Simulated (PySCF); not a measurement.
# C₃H₁₀AsNSi: NMR shifts at several levels of theory, part 2 of 2

PySCF 2.14.0. Atoms count from 0. Earlier steps stand in the parts before.

## Step 7: Nuclear shieldings: wB97X-D/pcSseg-1

The job: settings as JSON, then the geometry in Å.

```
{"job": {"kind": "nmr", "xc": "wB97X-D", "basis": "pcSseg-1", "pop": false}, "charge": 0, "multiplicity": 1}
C      0.462028     2.330128     0.714545
C      1.048853     1.154743     0.467843
C      0.919038     0.362513    -0.786482
Si    -0.245197    -1.123316    -0.547588
N      0.272330    -2.304793     0.605564
As    -2.282051    -0.267949     0.311341
H      0.563916     2.825031     1.683388
H     -0.138400     2.840501    -0.045892
H      1.636148     0.687638     1.269402
H      1.895799    -0.038384    -1.111388
H      0.519750     0.975033    -1.612774
H     -0.369821    -1.822411    -1.864964
H      0.979350    -2.995335     0.382807
H      0.223576    -2.115405     1.599609
H     -2.378272     0.792513    -0.780832
H     -3.111411    -1.268335    -0.487897
```

With the program's defaults for keys left out, this is: GIAO wB97X-D/pcSseg-1 NMR shielding, non-relativistic, gas phase.

Log:

```text
coarse grid: 59128 points
cycle   1  E = -2700.1539239964  dE = -4.128e-01  |g| = 7.688e-01  |ddm| = 3.552e+00
cycle   2  E = -2700.1753720148  dE = -2.145e-02  |g| = 5.508e-01  |ddm| = 6.514e-01
cycle   3  E = -2700.2125463573  dE = -3.717e-02  |g| = 9.102e-02  |ddm| = 3.511e-01
cycle   4  E = -2700.2140450058  dE = -1.499e-03  |g| = 2.473e-02  |ddm| = 8.378e-02
cycle   5  E = -2700.2141816852  dE = -1.367e-04  |g| = 5.754e-03  |ddm| = 2.277e-02
cycle   6  E = -2700.2141916014  dE = -9.916e-06  |g| = 1.845e-03  |ddm| = 1.070e-02
final grid: 123336 points
cycle   7  E = -2700.2142543850  dE = -2.336e-06  |g| = 1.765e-03  |ddm| = 5.487e-03
cycle   8  E = -2700.2142544278  dE = -4.280e-08  |g| = 1.879e-03  |ddm| = 2.867e-03
cycle   9  E = -2700.2142550670  dE = -6.393e-07  |g| = 1.390e-04  |ddm| = 1.401e-03
cycle  10  E = -2700.2142550739  dE = -6.858e-09  |g| = 7.629e-05  |ddm| = 2.764e-04
cycle  11  E = -2700.2142550760  dE = -2.106e-09  |g| = 2.321e-05  |ddm| = 1.396e-04
cycle  12  E = -2700.2142550762  dE = -2.010e-10  |g| = 4.871e-06  |ddm| = 5.213e-05
converged SCF energy = -2700.2142550762

GIAO shielding tensors (ppm)
atom      isotropic    diamagn.    paramagn.     s11        s22        s33       span
  0 C       61.718     255.150    -193.432    -54.053     84.140    155.068    209.121
  1 C       41.095     258.605    -217.510    -86.696     45.442    164.538    251.234
  2 C      152.015     255.939    -103.923    139.740    155.014    161.292     21.552
  3 Si     356.500     879.355    -522.855    308.057    358.914    402.528     94.472
  4 N      250.472     318.843     -68.371    213.715    254.629    283.073     69.358
  5 As    1925.198    2879.583    -954.385   1775.579   1914.503   2085.513    309.934
  6 H       26.183      29.661      -3.478     22.816     25.587     30.146      7.330
  7 H       26.230      31.987      -5.757     21.875     26.012     30.802      8.927
  8 H       25.413      32.637      -7.225     22.617     25.369     28.251      5.634
  9 H       29.550      31.371      -1.821     26.058     27.564     35.028      8.970
 10 H       30.129      33.134      -3.005     27.695     28.232     34.461      6.766
 11 H       26.103      29.155      -3.052     23.281     23.861     31.167      7.886
 12 H       31.029      29.931       1.098     23.365     25.943     43.780     20.415
 13 H       31.035      32.018      -0.983     23.543     28.871     40.691     17.147
 14 H       29.915      31.200      -1.285     22.244     25.886     41.615     19.371
 15 H       29.540      29.068       0.472     22.452     24.164     42.003     19.551
```

Wall time 35 s (1 thread, shared host).

Key values: δ C1 143.4, C0 122.8, C2 32.5, Si3 -3.6, H8 5.97, H11 5.28 ppm.

## Step 8: Nuclear shieldings: LC-wPBE/pcSseg-1

The job, as its differences from that of step 7:

```diff
@@ -1,2 +1,2 @@
-{"job": {"kind": "nmr", "xc": "wB97X-D", "basis": "pcSseg-1", "pop": false}, "charge": 0, "multiplicity": 1}
+{"job": {"kind": "nmr", "xc": "LC-wPBE", "basis": "pcSseg-1", "pop": false}, "charge": 0, "multiplicity": 1}
 C      0.462028     2.330128     0.714545
```

Method: GIAO LC-wPBE/pcSseg-1 NMR shielding, non-relativistic, gas phase.

Log:

```text
coarse grid: 59128 points
cycle   1  E = -2699.6448198827  dE = -3.507e-01  |g| = 8.410e-01  |ddm| = 3.552e+00
cycle   2  E = -2699.6793023641  dE = -3.448e-02  |g| = 5.691e-01  |ddm| = 6.358e-01
cycle   3  E = -2699.7086850510  dE = -2.938e-02  |g| = 8.806e-02  |ddm| = 3.226e-01
cycle   4  E = -2699.7099539291  dE = -1.269e-03  |g| = 1.834e-02  |ddm| = 8.701e-02
cycle   5  E = -2699.7100615205  dE = -1.076e-04  |g| = 6.644e-03  |ddm| = 2.768e-02
cycle   6  E = -2699.7100759991  dE = -1.448e-05  |g| = 1.901e-03  |ddm| = 1.134e-02
cycle   7  E = -2699.7100771490  dE = -1.150e-06  |g| = 6.004e-04  |ddm| = 3.498e-03
final grid: 123336 points
cycle   8  E = -2699.7101164779  dE = -2.341e-07  |g| = 4.881e-04  |ddm| = 1.769e-03
cycle   9  E = -2699.7101165108  dE = -3.297e-08  |g| = 4.236e-04  |ddm| = 8.912e-04
cycle  10  E = -2699.7101165457  dE = -3.485e-08  |g| = 6.322e-05  |ddm| = 3.065e-04
cycle  11  E = -2699.7101165489  dE = -3.224e-09  |g| = 2.372e-05  |ddm| = 2.393e-04
cycle  12  E = -2699.7101165492  dE = -2.674e-10  |g| = 6.578e-06  |ddm| = 6.652e-05
converged SCF energy = -2699.7101165492

GIAO shielding tensors (ppm)
atom      isotropic    diamagn.    paramagn.     s11        s22        s33       span
  0 C       61.246     254.930    -193.684    -60.794     83.711    160.820    221.614
  1 C       41.955     258.402    -216.446    -92.271     47.602    170.535    262.806
  2 C      158.149     255.810     -97.660    146.624    160.769    167.056     20.431
  3 Si     362.348     879.239    -516.891    314.396    365.204    407.444     93.048
  4 N      255.890     318.745     -62.854    220.167    259.656    287.847     67.679
  5 As    1945.198    2879.468    -934.270   1790.990   1929.660   2114.945    323.956
  6 H       26.000      29.585      -3.585     22.553     25.430     30.017      7.465
  7 H       26.069      31.814      -5.745     21.514     25.879     30.814      9.300
  8 H       25.307      32.547      -7.241     22.447     25.291     28.183      5.736
  9 H       29.588      31.403      -1.814     25.995     27.365     35.406      9.411
 10 H       30.116      33.032      -2.916     27.557     28.091     34.699      7.142
 11 H       26.154      29.099      -2.945     23.301     23.862     31.298      7.997
 12 H       31.039      29.924       1.114     23.255     25.832     44.029     20.774
 13 H       31.026      31.925      -0.900     23.359     28.757     40.961     17.602
 14 H       29.850      31.074      -1.224     22.052     25.721     41.776     19.723
 15 H       29.434      28.941       0.493     22.222     23.933     42.148     19.927
```

It took 44 s on 1 thread, shared host.

In short: δ C1 146.6, C0 127.3, C2 30.4, Si3 -3.8, H8 6.02, H6 5.33 ppm.

## Step 9: Run by run: NMR shifts

Shifts (ppm) of some atoms, chosen among heavy atoms and hydrogens apart, with basis size and wall time:

```
               run     C1     C0    C2    H6   H11    N4  As5  functions  time
     WP04/pcSseg-1  141.6  120.2  32.6  4.90  4.61   9.5  -27        183  29 s
    B97-2/pcSseg-1  139.1  118.9  33.3  5.15  5.29  13.7  -29        183  27 s
BHandHLYP/pcSseg-1  144.5  123.0  32.1  5.11  5.08  13.1  -26        183  27 s
CAM-B3LYP/pcSseg-1  146.1  124.2  33.7  5.14  5.22  16.5  -18        183  36 s
  wB97X-D/pcSseg-1  143.4  122.8  32.5  5.20  5.28  13.5  -30        183  35 s
  LC-wPBE/pcSseg-1  146.6  127.3  30.4  5.33  5.17  11.8  -41        183  44 s
```

## Step 10: Results

The summary covers parts 1 to 2.

```
                                                              quantity                                               value
                                                           point group                                                  C1
                                  rotational constants (main isotopes)                                1.97, 1.34, 0.93 GHz
                                ¹³C shifts against TMS (WP04/pcSseg-1)                              141.6, 120.2, 32.6 ppm
¹H shifts against TMS (WP04/pcSseg-1, means over atoms taken as alike)  5.62, 4.90, 4.85, 4.61, 1.80, 1.30, 1.30, 0.37 ppm
                               ²⁹Si shifts against TMS (WP04/pcSseg-1)                                            -3.7 ppm
                                ¹⁵N shifts against NH3 (WP04/pcSseg-1)                                             9.5 ppm
                              ⁷⁵As shifts against AsH3 (WP04/pcSseg-1)                                             -27 ppm
                                             range of the shift of As5                                      -41 to -18 ppm
```

Single values in the summary come from the first run of each kind that ended normally (WP04/pcSseg-1), which need not be the best level. Relaxing lowered the energy by 0.178 eV in 34 steps; the close pair that moved most is Si3–As5, from 2.324 to 2.370 Å. The most deshielded carbon is C1 (alkene CH), at 141.6 ppm: the olefinic region. The most deshielded hydrogen is H8 (hydrogen on an alkene CH), at 5.62 ppm: olefinic region. At WP04/pcSseg-1: Shielding is most anisotropic at As5 (span 266 ppm, paramagnetic term -1104 ppm). In ppm, As5 moves most: its shift spreads over 23 ppm, from -41 (LC-wPBE/pcSseg-1) to -18 (CAM-B3LYP/pcSseg-1). Spin-orbit coupling is left out, which matters for shieldings and couplings at and beside the heavy atoms.
